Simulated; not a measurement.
# Si2Ge: a closer look at a trial structure, part 3 of 3

Aim: for this structure of Si2Ge, see whether it has a gap, which orbitals make up the states near it and how charge is shared, tighten the relaxation, test it by its phonons and get its elastic tensor.

DFT PBE, scalar-relativistic, plane waves, PAW. Earlier steps stand in the parts before.

**5. Zone-centre modes**

File input.yaml:

```yaml
crystal:
  lattice:
    - [3.9299380499, 0.0, 0.0]
    - [-1.964969025, 3.4034261865, 0.0]
    - [0.0, 0.0, 9.6192083411]
  atoms:
    - { symbol: Si, position: [0.3333333333, 0.6666666667, 0.5398379558] }
    - { symbol: Si, position: [0.6666666667, 0.3333333333, 0.2141804492] }
    - { symbol: Si, position: [0.3333333333, 0.6666666667, 0.7858195508] }
    - { symbol: Si, position: [0.6666666667, 0.3333333333, 0.4601620442] }
    - { symbol: Ge, position: [0.0, 0.0, 0.8707130347] }
    - { symbol: Ge, position: [0.0, 0.0, 0.1292869653] }
basis:
  ecutwfc: 420
kpoints:
  mp_grid: { grid: [12, 12, 4] }
hamiltonian:
  xc: pbe
scf:
  occupations: { method: fixed }
output:
  eigenvalues: true
phonons:
  method: dfpt
  dielectric: true
  rigid_motions: translations
  eigenvectors: true
```

Started as:

```sh
dft run input.yaml --threads 1 --pin off --max-ram 2560MiB --backend cpu --events-out ev --progress --plain --runs-dir out
```

The log of the run:

```text
Warning: RAYON_NUM_THREADS=1 ignored (pool sized by the plan → 1); use --threads N
Engine: dft, aarch64-unknown-linux-gnu
Pseudopotentials: kind: paw
Pseudopotential: Si, paw, valence charge 4, recommended cutoff 420 eV (normal), Si.paw
Pseudopotential: Ge, paw, valence charge 14, recommended cutoff 420 eV (normal), Ge.paw
Functional definition: PBE
  parameter kappa = 0.804
  parameter beta = 0.06672455060314922
  exchange = pbe_x(kappa = kappa, mu = beta*pi^2/3)
  correlation = pbe_c(beta = beta)
Crystal: 6 atoms, lattice volume = 128.659 Å³
Basis set: ecut = 420 eV, 2553 PW (Γ), exchange–correlation on 54×54×144 points (8 copies of the dense FFT grid, shifted against one another)
Bands: 28, of which v1, the nominal top of the filled ones, is band 22 counted from 1 (21 counted from 0)
Symmetry: 12 space group operations
k-points: 164 of 576 (irreducible under 2 space group operations, time reversal used)
Non-local potential: Si, projectors of the file, l = 0: 2, l = 1: 2, l = 2: 2
Non-local potential: Ge, projectors of the file, l = 0: 2, l = 1: 2, l = 2: 3, l = 3: 1
PAW form: soft (Blöchl's): semilocal exchange-correlation on the pseudo side does not see the compensation charge
PAW one-centre angular grid: Si, 110 points (default); XC on 64 Gauss nodes
PAW one-centre angular grid: Ge, 590 points (default); XC on 64 Gauss nodes
Initial density: superposition of atomic densities (neutral atoms: chi_scale 0, normalization atom), corrected by the library's trained network
Initial wavefunctions: pseudopotential atomic-orbital guess
Functional: x = pbe(κ = 0.804, μ = 0.2195149727645171), c = pbe(β = 0.06672455060314922)
SCF iter   1: F=—  HF=-11133.114231 eV  |F-HF|=—  |Δ(HF+E_count)|=         —  Δρ=1.39e-3  dr2=3.26e-3  ethr=1.77e-3  ⟨swp⟩=4.7  Hψ=18103  notcnv=0  defer=605
preconditioner: auto → Resta (q_TF=auto, 2.282 Å⁻¹)  ε∞=5.1  [insulator: Δε(μ)=0.595 eV  Ē_g=7.918 eV  n_scr=36 (ndim 8)  ℏωp=16.0 eV  f_vac=0.000  ε∞_Penn≈5.1]
SCF iter   2: F=—  HF=-11133.113371 eV  |F-HF|=—  |Δ(HF+E_count)|=   8.59e-4  Δρ=8.75e-4  dr2=1.05e-3  ethr=7.40e-6  ⟨swp⟩=2.0  Hψ=9851  notcnv=0  defer=653
SCF iter   3: F=—  HF=-11133.113466 eV  |F-HF|=—  |Δ(HF+E_count)|=   9.47e-5  Δρ=3.59e-4  dr2=1.81e-4  ethr=2.38e-6  ⟨swp⟩=2.0  Hψ=8269  notcnv=0  defer=653
SCF iter   4: F=—  HF=-11133.113362 eV  |F-HF|=—  |Δ(HF+E_count)|=   1.04e-4  Δρ=1.39e-4  dr2=4.00e-5  ethr=4.11e-7  ⟨swp⟩=2.0  Hψ=6035  notcnv=0  defer=484
SCF iter   5: F=—  HF=-11133.113371 eV  |F-HF|=—  |Δ(HF+E_count)|=   9.29e-6  Δρ=3.98e-5  dr2=2.49e-6  ethr=9.09e-8  ⟨swp⟩=2.0  Hψ=7937  notcnv=0  defer=336
SCF iter   6: F=—  HF=-11133.113372 eV  |F-HF|=—  |Δ(HF+E_count)|=   1.08e-6  Δρ=1.02e-5  dr2=2.32e-7  ethr=5.66e-9  ⟨swp⟩=2.0  Hψ=7939  notcnv=0  defer=287
SCF iter   7: F=—  HF=-11133.113373 eV  |F-HF|=—  |Δ(HF+E_count)|=   3.49e-7  Δρ=1.88e-6  dr2=3.45e-9  ethr=5.28e-10  ⟨swp⟩=2.0  Hψ=6297  notcnv=0  defer=288
SCF iter   8: F=—  HF=-11133.113373 eV  |F-HF|=—  |Δ(HF+E_count)|=   8.29e-9  Δρ=6.53e-7  dr2=3.87e-10  ethr=7.84e-12  ⟨swp⟩=2.0  Hψ=6297  notcnv=0  defer=288
SCF iter   9: F=-11133.113373 eV  HF=-11133.113373 eV  |F-HF|=1.09e-11  |Δ(HF+E_count)|=  6.55e-11  Δρ=7.92e-8  dr2=7.59e-12  ethr=1.00e-12  ⟨swp⟩=12.9  Hψ=30631  notcnv=0
SCF 1 converged in 9 iterations: F = -11133.113373 eV  dr2 = 7.59e-12
NSCF: frozen V_eff on 7 k-points
DFPT response loops at Γ: preconditioner auto → Resta (q_TF=auto, 2.282 Å⁻¹)  ε∞=10.0 (no band partly filled); β = 1.00, the filter's whole step (`scf.mixing.beta` (0.50) is not read by the response loops at its default; to damp them type it under 1.00, their step now; it binds the ground state too); Broyden in place of MSR1
the run's response loops start from zero, take more passes and end by a threshold: the memory limit or budget leaves too little room for the subspace of the ground state's own states beside the solves, or none could be made (phonons.method)
WARN: field response: the 12×12×4 k-mesh looks too coarse for the field response at k = (0.0000, 0.0000, 0.0000), direct gap 1.142 eV: take ε∞, Z* and everything formed from them as unconverged in the mesh. The response there varies over an interband length of 3.92 Å as this mesh's differences read it, which a coarse mesh reads short; the mesh's real-space period, 38.5 Å, is under 14 times that, 54.8 Å: for the points inside a basis there was no room: the run's memory limit does not hold the making of the basis; else type a denser kpoints.mp_grid, and compare
```

Run time: 9.4 min. Hardware: 1 thread of Arm Neoverse V2, shared host.

The run hit its time limit, so its numbers aren't used.

**6. Strained cells: the elastic tensor**

Edit input.yaml of step 5 so:

```diff
@@ -21,7 +21,7 @@
 output:
+  forces: true
+  stress: true
   eigenvalues: true
-phonons:
-  method: dfpt
-  dielectric: true
-  rigid_motions: translations
-  eigenvectors: true
+elastic:
+  mode: relaxed_ion
+  stencil: two_point
```

Started as:

```sh
dft run input.yaml --threads 1 --pin off --max-ram 2560MiB --backend cpu --events-out ev --progress --plain --runs-dir out
```

The log of the run:

```text
Warning: RAYON_NUM_THREADS=1 ignored (pool sized by the plan → 1); use --threads N
[... 9 set-up lines as earlier in the session ...]
Crystal: 6 atoms, lattice volume = 128.659 Å³
Basis set: ecut = 420 eV, 2553 PW (Γ), exchange–correlation on 54×54×144 points (8 copies of the dense FFT grid, shifted against one another)
Bands: 28, of which v1, the nominal top of the filled ones, is band 22 counted from 1 (21 counted from 0)
[... 2 set-up lines as earlier in the session ...]
k-points: 69 of 576
[... 8 set-up lines as earlier in the session ...]
SCF iter   1: F=—  HF=-11133.114255 eV  |F-HF|=—  |Δ(HF+E_count)|=         —  Δρ=1.39e-3  dr2=3.26e-3  ethr=1.77e-3  ⟨swp⟩=4.6  Hψ=7614  notcnv=0  defer=251
preconditioner: auto → Resta (q_TF=auto, 2.282 Å⁻¹)  ε∞=5.1  [insulator: Δε(μ)=0.595 eV  Ē_g=7.918 eV  n_scr=36 (ndim 8)  ℏωp=16.0 eV  f_vac=0.000  ε∞_Penn≈5.1]
SCF iter   2: F=—  HF=-11133.113406 eV  |F-HF|=—  |Δ(HF+E_count)|=   8.49e-4  Δρ=8.71e-4  dr2=1.04e-3  ethr=7.41e-6  ⟨swp⟩=2.0  Hψ=4146  notcnv=0  defer=273
SCF iter   3: F=—  HF=-11133.113510 eV  |F-HF|=—  |Δ(HF+E_count)|=   1.04e-4  Δρ=3.60e-4  dr2=1.80e-4  ethr=2.36e-6  ⟨swp⟩=2.0  Hψ=3482  notcnv=0  defer=273
SCF iter   4: F=—  HF=-11133.113400 eV  |F-HF|=—  |Δ(HF+E_count)|=   1.11e-4  Δρ=1.38e-4  dr2=3.93e-5  ethr=4.08e-7  ⟨swp⟩=2.1  Hψ=2626  notcnv=0  defer=199
SCF iter   5: F=—  HF=-11133.113368 eV  |F-HF|=—  |Δ(HF+E_count)|=   3.16e-5  Δρ=3.98e-5  dr2=2.52e-6  ethr=8.93e-8  ⟨swp⟩=2.0  Hψ=3340  notcnv=0  defer=140
SCF iter   6: F=—  HF=-11133.113372 eV  |F-HF|=—  |Δ(HF+E_count)|=   4.19e-6  Δρ=1.04e-5  dr2=2.38e-7  ethr=5.73e-9  ⟨swp⟩=2.0  Hψ=3342  notcnv=0  defer=121
SCF iter   7: F=—  HF=-11133.113373 eV  |F-HF|=—  |Δ(HF+E_count)|=   3.57e-7  Δρ=1.87e-6  dr2=3.54e-9  ethr=5.41e-10  ⟨swp⟩=2.0  Hψ=2650  notcnv=0  defer=121
SCF iter   8: F=—  HF=-11133.113373 eV  |F-HF|=—  |Δ(HF+E_count)|=   8.74e-9  Δρ=6.84e-7  dr2=4.22e-10  ethr=8.04e-12  ⟨swp⟩=2.0  Hψ=2650  notcnv=0  defer=121
SCF iter   9: F=—  HF=-11133.113373 eV  |F-HF|=—  |Δ(HF+E_count)|=  6.91e-11  Δρ=8.30e-8  dr2=8.07e-12  ethr=9.58e-13 (applied; sched 1.00e-12)  ⟨swp⟩=2.0  Hψ=3340  notcnv=0  defer=121
SCF iter  10: F=—  HF=-11133.113373 eV  |F-HF|=—  |Δ(HF+E_count)|=  1.82e-12  Δρ=1.30e-8  dr2=5.02e-13  ethr=1.83e-14 (applied; sched 1.00e-12)  ⟨swp⟩=2.0  Hψ=3335  notcnv=0  defer=121
SCF iter  11: F=-11133.113373 eV  HF=-11133.113373 eV  |F-HF|=3.64e-12  |Δ(HF+E_count)|=  5.46e-12  Δρ=2.75e-9  dr2=1.53e-14  ethr=1.00e-12  ⟨swp⟩=10.8  Hψ=9807  notcnv=0
SCF 1 converged in 11 iterations: F = -11133.113373 eV  dr2 = 1.53e-14
relax step   1: F+E_penalty+E_count = -11133.11337252 eV  Δ(F+E_penalty+E_count) = +0.000e0 eV  max|allowed force component| = 1.135e-4 eV/Å  Δτ_max = 0.0000 Å  (11 SCF iters, accepted)
[... 2 set-up lines as earlier in the session ...]
iter 1 solved again at ethr=1.92e-7 eV; its pass at ethr=3.10e-3 eV (dr2=8.46e-5 eV) is discarded
SCF iter   1: F=—  HF=-11133.113415 eV  |F-HF|=—  |Δ(HF+E_count)|=         —  Δρ=5.20e-5  dr2=3.55e-6  ethr=1.92e-7  ⟨swp⟩=3.1  Hψ=12132  notcnv=0  defer=273
preconditioner: auto → Resta (q_TF=auto, 2.282 Å⁻¹)  ε∞=5.1  [insulator: Δε(μ)=0.604 eV  Ē_g=7.921 eV  n_scr=36 (ndim 8)  ℏωp=16.0 eV  f_vac=0.000  ε∞_Penn≈5.1]
SCF iter   2: F=—  HF=-11133.113373 eV  |F-HF|=—  |Δ(HF+E_count)|=   4.21e-5  Δρ=2.19e-5  dr2=3.33e-7  ethr=8.07e-9  ⟨swp⟩=3.0  Hψ=3341  notcnv=0  defer=243
SCF iter   3: F=—  HF=-11133.113373 eV  |F-HF|=—  |Δ(HF+E_count)|=   8.19e-8  Δρ=3.30e-6  dr2=4.44e-9  ethr=7.58e-10  ⟨swp⟩=2.0  Hψ=3340  notcnv=0  defer=243
SCF iter   4: F=—  HF=-11133.113373 eV  |F-HF|=—  |Δ(HF+E_count)|=   5.90e-9  Δρ=9.41e-7  dr2=7.91e-10  ethr=1.01e-11  ⟨swp⟩=2.0  Hψ=3340  notcnv=0  defer=243
SCF iter   5: F=—  HF=-11133.113373 eV  |F-HF|=—  |Δ(HF+E_count)|=   1.70e-9  Δρ=3.15e-7  dr2=1.70e-10  ethr=1.80e-12  ⟨swp⟩=2.0  Hψ=3340  notcnv=0  defer=243
SCF iter   6: F=—  HF=-11133.113373 eV  |F-HF|=—  |Δ(HF+E_count)|=  7.46e-11  Δρ=7.18e-8  dr2=1.21e-11  ethr=3.86e-13 (applied; sched 1.00e-12)  ⟨swp⟩=2.0  Hψ=2454  notcnv=0  defer=243
SCF iter   7: F=—  HF=-11133.113373 eV  |F-HF|=—  |Δ(HF+E_count)|=  1.46e-11  Δρ=1.97e-8  dr2=1.30e-12  ethr=2.75e-14 (applied; sched 1.00e-12)  ⟨swp⟩=3.0  Hψ=3521  notcnv=0  defer=243
SCF iter   8: F=-11133.113373 eV  HF=-11133.113373 eV  |F-HF|=5.46e-12  |Δ(HF+E_count)|=    0.00e0  Δρ=3.60e-9  dr2=1.45e-14  ethr=1.00e-12  ⟨swp⟩=3.0  Hψ=7570  notcnv=0
SCF 2 converged in 8 iterations: F = -11133.113373 eV  dr2 = 1.45e-14
relax step   2: F+E_penalty+E_count = -11133.11337252 eV  Δ(F+E_penalty+E_count) = -1.202e-9 eV  max|allowed force component| = 2.052e-5 eV/Å  Δτ_max = 0.0000 Å  (8 SCF iters, accepted)
iter 1 solved again at ethr=2.20e-7 eV; its pass at ethr=3.10e-3 eV (dr2=9.69e-5 eV) is discarded
SCF iter   1: F=—  HF=-11133.113411 eV  |F-HF|=—  |Δ(HF+E_count)|=         —  Δρ=1.85e-6  dr2=2.94e-9  ethr=2.20e-7  ⟨swp⟩=3.0  Hψ=12001  notcnv=0  defer=273
eigensolver tolerance schedule: the retry pair's looser diagonalisation over-reported the residual by 33016.86 of it (diagonalisation noise at an unbounded share of the residual, at the tolerance the schedule requests for it); recorded, not acted on — ethr = c·dr2/N_el stays at c = 1.0e-1
SCF iter   2: F=—  HF=-11133.113373 eV  |F-HF|=—  |Δ(HF+E_count)|=   3.85e-5  Δρ=1.14e-6  dr2=1.19e-9  ethr=6.67e-12  ⟨swp⟩=3.1  Hψ=4872  notcnv=0  defer=241
SCF iter   3: F=—  HF=-11133.113373 eV  |F-HF|=—  |Δ(HF+E_count)|=  7.19e-10  Δρ=6.58e-7  dr2=4.34e-10  ethr=2.70e-12  ⟨swp⟩=2.0  Hψ=2512  notcnv=0  defer=241
SCF iter   4: F=—  HF=-11133.113373 eV  |F-HF|=—  |Δ(HF+E_count)|=  1.40e-10  Δρ=4.25e-7  dr2=1.64e-10  ethr=9.86e-13 (applied; sched 1.00e-12)  ⟨swp⟩=2.0  Hψ=2502  notcnv=0  defer=241
SCF iter   5: F=—  HF=-11133.113373 eV  |F-HF|=—  |Δ(HF+E_count)|=  1.82e-11  Δρ=3.17e-7  dr2=8.67e-11  ethr=3.73e-13 (applied; sched 1.00e-12)  ⟨swp⟩=1.0  Hψ=1822  notcnv=0  defer=241
SCF iter   6: F=—  HF=-11133.113373 eV  |F-HF|=—  |Δ(HF+E_count)|=  5.46e-12  Δρ=2.47e-7  dr2=5.17e-11  ethr=1.97e-13 (applied; sched 1.00e-12)  ⟨swp⟩=1.0  Hψ=1822  notcnv=0  defer=241
SCF iter   7: F=—  HF=-11133.113373 eV  |F-HF|=—  |Δ(HF+E_count)|=  7.28e-12  Δρ=1.54e-7  dr2=2.02e-11  ethr=1.18e-13 (applied; sched 1.00e-12)  ⟨swp⟩=2.0  Hψ=3319  notcnv=0  defer=241
SCF iter   8: F=—  HF=-11133.113373 eV  |F-HF|=—  |Δ(HF+E_count)|=  1.09e-11  Δρ=4.91e-8  dr2=2.10e-12  ethr=4.58e-14 (applied; sched 1.00e-12)  ⟨swp⟩=2.0  Hψ=3284  notcnv=0  defer=241
SCF iter   9: F=—  HF=-11133.113373 eV  |F-HF|=—  |Δ(HF+E_count)|=  7.28e-12  Δρ=1.15e-8  dr2=1.09e-13  ethr=4.78e-15 (applied; sched 1.00e-12)  ⟨swp⟩=2.0  Hψ=3338  notcnv=0  defer=241
SCF iter  10: F=-11133.113373 eV  HF=-11133.113373 eV  |F-HF|=9.09e-12  |Δ(HF+E_count)|=  3.64e-12  Δρ=2.31e-9  dr2=6.67e-15  ethr=1.00e-12  ⟨swp⟩=10.9  Hψ=9773  notcnv=0
SCF 3 converged in 10 iterations: F = -11133.113373 eV  dr2 = 6.67e-15
Crystal: 6 atoms, lattice volume = 128.402 Å³
Symmetry: 4 space group operations
k-points: 164 of 576
iter 1 solved again at ethr=7.55e-6 eV; its pass at ethr=3.10e-3 eV (dr2=3.32e-3 eV) is discarded
SCF iter   1: F=—  HF=-11133.114500 eV  |F-HF|=—  |Δ(HF+E_count)|=         —  Δρ=3.17e-3  dr2=3.95e-3  ethr=7.55e-6  ⟨swp⟩=2.3  Hψ=27829  notcnv=0  defer=656
preconditioner: auto → Resta (q_TF=auto, 2.282 Å⁻¹)  ε∞=5.1  [insulator: Δε(μ)=0.589 eV  Ē_g=7.929 eV  n_scr=36 (ndim 8)  ℏωp=16.1 eV  f_vac=0.000  ε∞_Penn≈5.1]
SCF iter   2: F=—  HF=-11133.113351 eV  |F-HF|=—  |Δ(HF+E_count)|=   1.15e-3  Δρ=1.43e-3  dr2=8.11e-4  ethr=7.55e-6  ⟨swp⟩=2.0  Hψ=8263  notcnv=0  defer=656
SCF iter   3: F=—  HF=-11133.113138 eV  |F-HF|=—  |Δ(HF+E_count)|=   2.14e-4  Δρ=3.49e-4  dr2=8.58e-5  ethr=1.84e-6  ⟨swp⟩=2.0  Hψ=8219  notcnv=0  defer=591
SCF iter   4: F=—  HF=-11133.113070 eV  |F-HF|=—  |Δ(HF+E_count)|=   6.80e-5  Δρ=5.14e-5  dr2=4.07e-6  ethr=1.95e-7  ⟨swp⟩=2.0  Hψ=7903  notcnv=0  defer=363
SCF iter   5: F=—  HF=-11133.113072 eV  |F-HF|=—  |Δ(HF+E_count)|=   2.47e-6  Δρ=1.09e-5  dr2=2.41e-7  ethr=9.25e-9  ⟨swp⟩=2.1  Hψ=7701  notcnv=0  defer=286
SCF iter   6: F=—  HF=-11133.113072 eV  |F-HF|=—  |Δ(HF+E_count)|=   1.03e-7  Δρ=3.72e-6  dr2=2.72e-8  ethr=5.48e-10  ⟨swp⟩=2.1  Hψ=5586  notcnv=0  defer=286
SCF iter   7: F=—  HF=-11133.113072 eV  |F-HF|=—  |Δ(HF+E_count)|=   3.85e-8  Δρ=6.04e-7  dr2=3.92e-10  ethr=6.18e-11  ⟨swp⟩=2.0  Hψ=6296  notcnv=0  defer=286
SCF iter   8: F=—  HF=-11133.113072 eV  |F-HF|=—  |Δ(HF+E_count)|=   1.03e-9  Δρ=1.07e-7  dr2=1.28e-11  ethr=8.92e-13 (applied; sched 1.00e-12)  ⟨swp⟩=3.0  Hψ=7936  notcnv=0  defer=286
SCF iter   9: F=—  HF=-11133.113072 eV  |F-HF|=—  |Δ(HF+E_count)|=  3.64e-11  Δρ=1.95e-8  dr2=4.99e-13  ethr=2.92e-14 (applied; sched 1.00e-12)  ⟨swp⟩=2.0  Hψ=7936  notcnv=0  defer=286
SCF iter  10: F=-11133.113072 eV  HF=-11133.113072 eV  |F-HF|=3.64e-12  |Δ(HF+E_count)|=  3.64e-12  Δρ=4.46e-9  dr2=3.26e-14  ethr=1.00e-12  ⟨swp⟩=4.1  Hψ=14450  notcnv=0
SCF 4 converged in 10 iterations: F = -11133.113072 eV  dr2 = 3.26e-14
relax step   1: F+E_penalty+E_count = -11133.11307238 eV  Δ(F+E_penalty+E_count) = +0.000e0 eV  max|allowed force component| = 1.454e-2 eV/Å  Δτ_max = 0.0000 Å  (10 SCF iters, accepted)
[... 13 lines left out ...]
relax step   2: F+E_penalty+E_count = -11133.11310712 eV  Δ(F+E_penalty+E_count) = -3.474e-5 eV  max|allowed force component| = 2.276e-3 eV/Å  Δτ_max = 0.0011 Å  (9 SCF iters, accepted)
[... 9 lines left out ...]
relax step   3: F+E_penalty+E_count = -11133.11310781 eV  Δ(F+E_penalty+E_count) = -6.904e-7 eV  max|allowed force component| = 3.210e-4 eV/Å  Δτ_max = 0.0001 Å  (8 SCF iters, accepted)
[... 8 lines left out ...]
relax step   4: F+E_penalty+E_count = -11133.11310783 eV  Δ(F+E_penalty+E_count) = -1.691e-8 eV  max|allowed force component| = 4.132e-5 eV/Å  Δτ_max = 0.0000 Å  (7 SCF iters, accepted)
[... 26 lines left out ...]
relax step   1: F+E_penalty+E_count = -11133.11307856 eV  Δ(F+E_penalty+E_count) = +0.000e0 eV  max|allowed force component| = 1.428e-2 eV/Å  Δτ_max = 0.0000 Å  (10 SCF iters, accepted)
[... 12 lines left out ...]
relax step   2: F+E_penalty+E_count = -11133.11311298 eV  Δ(F+E_penalty+E_count) = -3.442e-5 eV  max|allowed force component| = 3.073e-4 eV/Å  Δτ_max = 0.0009 Å  (9 SCF iters, accepted)
SCF iter   1: F=—  HF=-11133.113153 eV  |F-HF|=—  |Δ(HF+E_count)|=         —  Δρ=2.35e-6  dr2=4.21e-9  ethr=6.01e-11  ⟨swp⟩=5.0  Hψ=21384  notcnv=0  defer=273
SCF iter   2: F=—  HF=-11133.113113 eV  |F-HF|=—  |Δ(HF+E_count)|=   4.03e-5  Δρ=1.33e-6  dr2=1.51e-9  ethr=9.56e-12  ⟨swp⟩=2.4  Hψ=9628  notcnv=0  defer=274
SCF iter   3: F=—  HF=-11133.113113 eV  |F-HF|=—  |Δ(HF+E_count)|=  3.64e-12  Δρ=5.16e-7  dr2=2.16e-10  ethr=3.43e-12  ⟨swp⟩=2.0  Hψ=4692  notcnv=0  defer=274
SCF iter   4: F=—  HF=-11133.113113 eV  |F-HF|=—  |Δ(HF+E_count)|=  1.82e-12  Δρ=1.09e-7  dr2=1.04e-11  ethr=4.91e-13 (applied; sched 1.00e-12)  ⟨swp⟩=2.1  Hψ=6267  notcnv=0  defer=274
SCF iter   5: F=—  HF=-11133.113113 eV  |F-HF|=—  |Δ(HF+E_count)|=  9.09e-12  Δρ=5.29e-8  dr2=2.05e-12  ethr=2.35e-14 (applied; sched 1.00e-12)  ⟨swp⟩=2.0  Hψ=5042  notcnv=0  defer=274
SCF iter   6: F=—  HF=-11133.113113 eV  |F-HF|=—  |Δ(HF+E_count)|=  1.82e-12  Δρ=1.78e-8  dr2=3.05e-13  ethr=4.66e-15 (applied; sched 1.00e-12)  ⟨swp⟩=2.0  Hψ=7900  notcnv=0  defer=274
SCF iter   7: F=-11133.113113 eV  HF=-11133.113113 eV  |F-HF|=9.09e-12  |Δ(HF+E_count)|=  5.46e-12  Δρ=8.04e-9  dr2=4.56e-14  ethr=1.00e-12  ⟨swp⟩=4.0  Hψ=14542  notcnv=0
SCF 11 converged in 7 iterations: F = -11133.113113 eV  dr2 = 4.56e-14
relax step   3: F+E_penalty+E_count = -11133.11311299 eV  Δ(F+E_penalty+E_count) = -1.169e-8 eV  max|allowed force component| = 2.293e-5 eV/Å  Δτ_max = 0.0000 Å  (7 SCF iters, accepted)
iter 1 solved again at ethr=1.49e-12 eV; its pass at ethr=3.10e-3 eV (dr2=6.54e-10 eV) is discarded
SCF iter   1: F=—  HF=-11133.113153 eV  |F-HF|=—  |Δ(HF+E_count)|=         —  Δρ=9.91e-7  dr2=7.57e-10  ethr=1.49e-12  ⟨swp⟩=2.0  Hψ=17710  notcnv=0  defer=266
SCF iter   2: F=—  HF=-11133.113113 eV  |F-HF|=—  |Δ(HF+E_count)|=   4.03e-5  Δρ=4.59e-7  dr2=2.95e-10  ethr=1.49e-12  ⟨swp⟩=3.0  Hψ=9901  notcnv=0  defer=266
SCF iter   3: F=—  HF=-11133.113113 eV  |F-HF|=—  |Δ(HF+E_count)|=  1.09e-11  Δρ=3.12e-7  dr2=9.87e-11  ethr=6.70e-13 (applied; sched 1.00e-12)  ⟨swp⟩=1.2  Hψ=4354  notcnv=0  defer=266
SCF iter   4: F=—  HF=-11133.113113 eV  |F-HF|=—  |Δ(HF+E_count)|=  1.27e-11  Δρ=1.91e-7  dr2=2.79e-11  ethr=2.24e-13 (applied; sched 1.00e-12)  ⟨swp⟩=1.2  Hψ=4368  notcnv=0  defer=266
SCF iter   5: F=—  HF=-11133.113113 eV  |F-HF|=—  |Δ(HF+E_count)|=  5.46e-12  Δρ=1.34e-7  dr2=1.35e-11  ethr=6.35e-14 (applied; sched 1.00e-12)  ⟨swp⟩=1.0  Hψ=4328  notcnv=0  defer=266
SCF iter   6: F=—  HF=-11133.113113 eV  |F-HF|=—  |Δ(HF+E_count)|=  1.82e-12  Δρ=9.33e-8  dr2=6.61e-12  ethr=3.06e-14 (applied; sched 1.00e-12)  ⟨swp⟩=1.0  Hψ=4328  notcnv=0  defer=266
SCF iter   7: F=—  HF=-11133.113113 eV  |F-HF|=—  |Δ(HF+E_count)|=  1.82e-12  Δρ=7.06e-8  dr2=3.86e-12  ethr=1.50e-14 (applied; sched 1.00e-12)  ⟨swp⟩=1.0  Hψ=4328  notcnv=0  defer=266
SCF iter   8: F=—  HF=-11133.113113 eV  |F-HF|=—  |Δ(HF+E_count)|=    0.00e0  Δρ=4.00e-8  dr2=1.24e-12  ethr=8.77e-15 (applied; sched 1.00e-12)  ⟨swp⟩=1.0  Hψ=4328  notcnv=0  defer=266
Step cancelled. What follows is not a result of the run: it is the report of the last solve that finished, which converged after 7 SCF iterations.
Free energy (F): -11133.113113 eV
Harris-Foulkes:  -11133.113113 eV  (|F-HF|=9.09e-12)
Internal energy: -11133.113113 eV  (E = F + TS)
E sigma→0 (E₀):  -11133.113113 eV
Fermi energy:    6.780560 eV
--- Per-component energies (eV) ---
  E_band       = -311.890868
  E_kinetic    = 381.915235
  E_local      = -6463.690533  (includes V_loc(G=0)·N_el)
  E_nonlocal   = 940.854978
  E_hartree    = 2890.431559
  E_xc         = -370.817524
  E_vxc        = -314.809548  (∫ρ·V_xc dr)
  E_paw        = -6091.346730  (= ΣΔE_a)
  E_vpaw       = -637.024707  (= ΣTr[D̂ρ^β])
  E_aug_tail   = 0.000591  (compensation charges beyond the density's cutoff)
  E_ewald      = -2420.460690
  E_smearing   = -0.000000  (= −TS)
  E_closure    = 0.000000  (closes the sum)
  Σ components = -11133.113113   (vs F -11133.113113, Δ=0.00e0)
--- Forces (eV/Å), atoms counted from 1 ---
  atom   1  Si    -0.00000000     0.00000250     0.00000557
  atom   2  Si     0.00000000    -0.00002293     0.00000936
  atom   3  Si    -0.00000000     0.00002293    -0.00000936
  atom   4  Si     0.00000000    -0.00000250    -0.00000557
  atom   5  Ge    -0.00000000    -0.00000048     0.00000419
  atom   6  Ge     0.00000000     0.00000048    -0.00000419
  max |Σ_I F_I| component: 9.00e-22 eV/Å
End of that report.
Error: SIGTERM received: cancelled by the caller after 8 completed SCF iterations
```

Wall time 5.5 min (1 thread of Arm Neoverse V2, shared host).

The run hit its time limit, so its numbers aren't used.

**7. What came out**

The summary covers parts 1 to 3.

| quantity | value |
| --- | --- |
| gap | 0.60 eV |
| Bader charges | Si +0.01 to +0.19, Ge -0.19 e |

What this shows: The gap is 0.60 eV; the smallest value lies off the path, on the mesh. Of the projected weight, the top eV of the valence band is Si 3p (60 %) and Ge 4p (38 %), and the lowest eV of the conduction band Si 3p (48 %) and Si 3s (20 %). Bader charges stay under 0.2 e, so little charge moves between the atoms.
